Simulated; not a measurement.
# PtS2: the cost of one run

Method: DFT LDA, all-electron LAPW, scalar-relativistic unless said.

## 1. The starting structure

It takes space group P-3m1 (No. 164, trigonal). The conventional cell has a = 3.563 Å, b = 3.563 Å, c = 4.519 Å, α = 90.00°, β = 90.00°, γ = 120.00°. Pt (site symmetry -3m) has 6 S at 2.38 Å as nearest neighbours. Around S (site symmetry 3m) lie 3 Pt at 2.38 Å.

Coordinates:

```xyz
3
Lattice="3.5631 0.0000 0.0000 -1.7815 3.0857 0.0000 0.0000 0.0000 4.5192" Properties=species:S:1:pos:R:3 pbc="T T T"
Pt    0.0000    0.0000    0.0000
S     0.0000    2.0571    1.1872
S     1.7815    1.0286    3.3320
```

The cell comes from a relaxation by PAW at this functional.

Cartesian axes are those of the input's lattice vectors. The structure comes from a database.

## 2. Reference run, LAPW

input.yaml

```yaml
crystal:
  lattice:
    - [3.56308003158, 0.0, 0.0]
    - [-1.78154001579, 3.08571782307, 0.0]
    - [0.0, 0.0, 4.51922344232]
  atoms:
    - { symbol: Pt, position: [0.0, 0.0, 0.0] }
    - { symbol: S, position: [0.333333333333, 0.666666666667, 0.262698483844] }
    - { symbol: S, position: [0.666666666667, 0.333333333333, 0.737301516156] }
kpoints:
  mp_grid: { grid: [10, 10, 6] }
scf:
  occupations: { method: fermi_dirac, width: 0.1 }
hamiltonian:
  xc: lda
  pseudopotentials: { kind: all_electron, lapw: { basis_error: 0.001 } }
elastic:
  mode: relaxed_ion
  stencil: two_point
  amplitude: 0.005
```

Started as:

```
$ dft run input.yaml --threads 2 --pin off --max-ram 5120MiB --backend cpu --events-out ev --progress --plain --runs-dir out
```

Q: Estimate wall time and peak memory on 2 threads of Arm Neoverse V2, shared host.

About 13 min, with a peak of 1.2 GiB.
